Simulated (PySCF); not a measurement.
# 2-ethyl-4-methylimidazole: a tour of settings

Aim: see how 2-ethyl-4-methylimidazole (`CCc1ncc(C)[nH]1`) answers to the choice of functional, basis, grid and SCF options.

Programs: PySCF 2.14.0, with density-fitted response routines of our own. Each step states its level of theory. These are calculated values for one molecule, in the gas phase or a continuum, unless marked as measured. Atoms count from 0, in the outputs and in this text.

### 1 Starting geometry

18 atoms, charge 0, multiplicity 1; geometry from: GFN2-xTB.

Bonds of the start (Å): C0–C1 1.53, C1–C2 1.49, C2–N3 1.30, N3–C4 1.36, C4–C5 1.37, C5–C6 1.49, C5–N7 1.37, N7–C2 1.36, C0–H8 1.09, C0–H9 1.09, C0–H10 1.09, C1–H11 1.09, C1–H12 1.09, C4–H13 1.07, C6–H14 1.09, C6–H15 1.09, C6–H16 1.09, N7–H17 1.01.

### 2 Nuclear shieldings: PBE0/pcSseg-1

Job settings and geometry (Å):

```
{"job": {"kind": "nmr", "xc": "PBE0", "basis": "pcSseg-1", "pop": true}, "charge": 0, "multiplicity": 1}
C     -2.450653     0.659137    -0.961293
C     -2.043399    -0.369176     0.096644
C     -0.649921    -0.139608     0.562931
N     -0.293735     0.423701     1.684520
C      1.067455     0.454394     1.681063
C      1.555534    -0.101495     0.533264
C      2.934939    -0.325585     0.030374
N      0.442163    -0.478164    -0.177989
H     -1.806757     0.592167    -1.836272
H     -3.478017     0.491510    -1.275055
H     -2.371348     1.662861    -0.552026
H     -2.703477    -0.287612     0.959692
H     -2.129474    -1.377968    -0.317245
H      1.607493     0.874919     2.505318
H      3.651343     0.117958     0.715544
H      3.066299     0.125422    -0.953751
H      3.149195    -1.391985    -0.053469
H      0.443603    -0.924158    -1.080565
```

Method: GIAO PBE0/pcSseg-1 NMR shielding, non-relativistic, gas phase.

The run is started by

```
$ OMP_NUM_THREADS=1 python probes_run.py task.json out
```

One launch serves the whole session: the jobs run in the order shown.

Standard output:

```text
coarse grid: 14840 points
cycle   1  E = -343.6128222724  dE =  1.347e+00  |g| = 4.972e-01  |ddm| = 3.837e+00
cycle   2  E = -343.5522466251  dE =  6.058e-02  |g| = 7.318e-01  |ddm| = 1.309e+00
cycle   3  E = -343.6756492807  dE = -1.234e-01  |g| = 1.514e-01  |ddm| = 8.137e-01
cycle   4  E = -343.6804956440  dE = -4.846e-03  |g| = 3.716e-02  |ddm| = 1.364e-01
cycle   5  E = -343.6808021781  dE = -3.065e-04  |g| = 9.983e-03  |ddm| = 4.293e-02
cycle   6  E = -343.6808219948  dE = -1.982e-05  |g| = 4.259e-03  |ddm| = 1.225e-02
cycle   7  E = -343.6808260848  dE = -4.090e-06  |g| = 8.520e-04  |ddm| = 3.872e-03
final grid: 142952 points
cycle   8  E = -343.7246059447  dE = -4.466e-05  |g| = 8.332e-03  |ddm| = 3.248e-02
cycle   9  E = -343.7246038510  dE =  2.094e-06  |g| = 8.969e-03  |ddm| = 1.507e-02
cycle  10  E = -343.7246234641  dE = -1.961e-05  |g| = 8.050e-04  |ddm| = 7.682e-03
cycle  11  E = -343.7246236106  dE = -1.466e-07  |g| = 2.450e-04  |ddm| = 9.296e-04
cycle  12  E = -343.7246236239  dE = -1.327e-08  |g| = 8.412e-05  |ddm| = 2.759e-04
cycle  13  E = -343.7246236254  dE = -1.561e-09  |g| = 2.002e-05  |ddm| = 8.304e-05
cycle  14  E = -343.7246236255  dE = -8.151e-11  |g| = 7.185e-06  |ddm| = 2.175e-05
converged SCF energy = -343.7246236255

GIAO shielding tensors (ppm)
atom      isotropic    diamagn.    paramagn.     s11        s22        s33       span
  0 C      168.162     246.817     -78.655    157.096    161.728    185.662     28.566
  1 C      159.726     246.492     -86.766    149.133    154.496    175.548     26.415
  2 C       35.847     256.786    -220.939    -33.716     34.640    106.617    140.333
  3 N      -31.311     333.837    -365.148   -229.025    -88.849    223.940    452.965
  4 C       55.608     254.957    -199.348    -17.477     62.963    121.339    138.816
  5 C       58.420     261.378    -202.958    -19.525     62.102    132.682    152.207
  6 C      174.495     244.179     -69.684    162.937    169.787    190.762     27.825
  7 N       85.933     332.308    -246.376    -12.354    118.365    151.788    164.142
  8 H       30.761      31.244      -0.483     25.946     30.485     35.852      9.906
  9 H       30.435      27.621       2.815     26.260     27.130     37.916     11.656
 10 H       30.394      29.745       0.650     26.295     29.154     35.734      9.439
 11 H       28.815      29.326      -0.511     24.121     27.907     34.417     10.295
 12 H       29.224      30.757      -1.534     25.215     28.223     34.234      9.019
 13 H       24.973      33.181      -8.208     22.048     25.547     27.323      5.275
 14 H       29.340      26.976       2.364     24.479     28.105     35.437     10.959
 15 H       29.439      28.595       0.844     24.410     27.958     35.951     11.541
 16 H       29.382      27.373       2.008     24.633     27.301     36.210     11.577
 17 H       24.001      37.520     -13.519     18.763     26.216     27.023      8.260
```

Run time: 36 s. Hardware: 1 thread of Intel Xeon Platinum 8259CL at 2.50GHz, shared host; peak memory 0.83 GiB.

Shifts follow as δ = σ(reference) − σ, with reference shieldings (ppm) from runs at the same level and on the same kind of geometry: ¹H TMS 31.72, ¹³C TMS 186.9, ¹⁵N NH3 267.7. The references are single molecules in the gas phase, so shifts against H2O, NH3, PH3, H3PO4 or CFCl3 are not on the usual liquid scales and can be off by tens of ppm. Atoms listed in one row are averaged.

```
        atoms                                          environment  σ (ppm)  δ (ppm)  δ scaled to CDCl3
           C2  substituted aromatic carbon next to a ring nitrogen     35.8    151.1              145.5
           C4                  aromatic CH next to a ring nitrogen     55.6    131.3              126.3
           C5  substituted aromatic carbon next to a ring nitrogen     58.4    128.5              123.5
           C1                          sp3 CH2 on an aromatic ring    159.7     27.2               24.6
           C0                                        methyl carbon    168.2     18.8               16.4
           C6                    methyl carbon on an aromatic ring    174.5     12.4               10.2
          H17             hydrogen on a pyrrole-type ring nitrogen    24.00     7.72                  –
          H13   hydrogen on an aromatic CH next to a ring nitrogen    24.97     6.74               6.46
     H11, H12           hydrogen on an sp3 CH2 on an aromatic ring    29.02     2.70               2.65
H14, H15, H16      hydrogen on a methyl carbon on an aromatic ring    29.39     2.33               2.30
  H8, H9, H10                          hydrogen on a methyl carbon    30.53     1.19               1.22
           N3                   pyridine-type nitrogen of an azole    -31.3    299.0                  –
           N7                           pyrrole-type ring nitrogen     85.9    181.8                  –
```

The scaled column applies a straight-line fit of computed shieldings to shifts measured in CDCl3 (root-mean-square error 0.16 ppm for H, 1.9 ppm for C).

Charges from the same density, by scheme (e):

```
atoms  Mulliken    IAO  Hirshfeld  ESP fit
   C0     -0.28  -0.41      -0.12    -0.16
   C1     -0.16  -0.27      -0.07     0.10
   C2      0.26   0.19       0.09     0.26
   N3     -0.42  -0.35      -0.22    -0.57
   C4      0.00  -0.12      -0.06     0.05
   C5     -0.07   0.03       0.02     0.12
   C6     -0.11  -0.43      -0.12    -0.64
   N7     -0.45  -0.26      -0.07    -0.33
```

Mayer bond orders: C0–C1 1.04, C1–C2 1.05, C2–N3 1.60, N3–C4 1.34, C4–C5 1.57, C5–C6 1.07, C5–N7 1.08, N7–C2 1.12.

Ring of atoms C2, N3, C4, C5, N7: NICS(0) -11.8, NICS(1) -10.4, NICS(1)zz -27.2 ppm (means of both faces).

### 3 NMR shieldings: B3LYP/def2-SVPD in chloroform

The job, as its differences from that of step 2:

```diff
@@ -1,2 +1,2 @@
-{"job": {"kind": "nmr", "xc": "PBE0", "basis": "pcSseg-1", "pop": true}, "charge": 0, "multiplicity": 1}
+{"job": {"kind": "nmr", "xc": "B3LYP", "basis": "def2-SVPD", "solvent": "chloroform", "pop": true, "scf": {"aux": "def2-universal-jkfit"}}, "charge": 0, "multiplicity": 1}
 C     -2.450653     0.659137    -0.961293
```

With the program's defaults for keys left out, this is: GIAO B3LYP/def2-SVPD NMR shielding, non-relativistic, IEF-PCM chloroform.

Standard output:

```text
final grid: 142952 points
cycle   1  E = -343.8855700649  dE =  1.190e+00  |g| = 5.037e-01  |ddm| = 7.932e+00
cycle   2  E = -343.8277181747  dE =  5.785e-02  |g| = 7.210e-01  |ddm| = 4.336e+00
cycle   3  E = -343.9502923165  dE = -1.226e-01  |g| = 1.455e-01  |ddm| = 3.094e+00
cycle   4  E = -343.9548067209  dE = -4.514e-03  |g| = 3.686e-02  |ddm| = 3.332e-01
cycle   5  E = -343.9551119000  dE = -3.052e-04  |g| = 9.809e-03  |ddm| = 9.839e-02
cycle   6  E = -343.9551314636  dE = -1.956e-05  |g| = 4.130e-03  |ddm| = 2.327e-02
cycle   7  E = -343.9551353300  dE = -3.866e-06  |g| = 7.415e-04  |ddm| = 7.189e-03
cycle   8  E = -343.9551354683  dE = -1.383e-07  |g| = 1.622e-04  |ddm| = 1.533e-03
cycle   9  E = -343.9551354743  dE = -6.045e-09  |g| = 5.276e-05  |ddm| = 4.839e-04
cycle  10  E = -343.9551354749  dE = -5.542e-10  |g| = 2.258e-05  |ddm| = 1.341e-04
converged SCF energy = -343.9551354749

GIAO shielding tensors (ppm)
atom      isotropic    diamagn.    paramagn.     s11        s22        s33       span
  0 C      174.156     246.388     -72.232    163.366    169.657    189.446     26.080
  1 C      165.172     276.583    -111.411    155.950    160.047    179.520     23.570
  2 C       45.141     279.822    -234.681    -18.182     38.401    115.204    133.386
  3 N        6.189     260.998    -254.809   -158.713    -52.091    229.372    388.084
  4 C       71.800     267.385    -195.584      6.932     77.435    131.035    124.103
  5 C       65.865     274.290    -208.425     -6.792     65.621    138.767    145.560
  6 C      181.639     275.360     -93.721    172.404    177.068    195.446     23.042
  7 N       97.380     286.589    -189.209      1.832    120.440    169.868    168.036
  8 H       30.840      34.526      -3.686     26.224     30.554     35.741      9.517
  9 H       30.606      22.953       7.653     26.665     27.632     37.521     10.857
 10 H       30.772      31.495      -0.723     26.891     29.677     35.748      8.857
 11 H       29.199      29.473      -0.273     24.750     28.589     34.258      9.507
 12 H       29.242      34.791      -5.550     25.544     28.262     33.919      8.375
 13 H       25.307      33.391      -8.083     22.355     25.888     27.680      5.325
 14 H       29.530      21.890       7.640     24.606     28.885     35.099     10.493
 15 H       29.621      31.845      -2.224     25.080     28.162     35.621     10.541
 16 H       29.610      27.140       2.471     25.396     27.565     35.870     10.474
 17 H       23.383      55.796     -32.413     18.592     25.206     26.351      7.759
```

Run time: 54 s. Hardware: 1 thread of Intel Xeon Platinum 8259CL at 2.50GHz, shared host; peak memory 1.1 GiB.

Key values: σ C2 45.1, C5 65.9, C4 71.8, C1 165.2, H17 23.38, H13 25.31 ppm.

(Continued in part 2 of 3.)
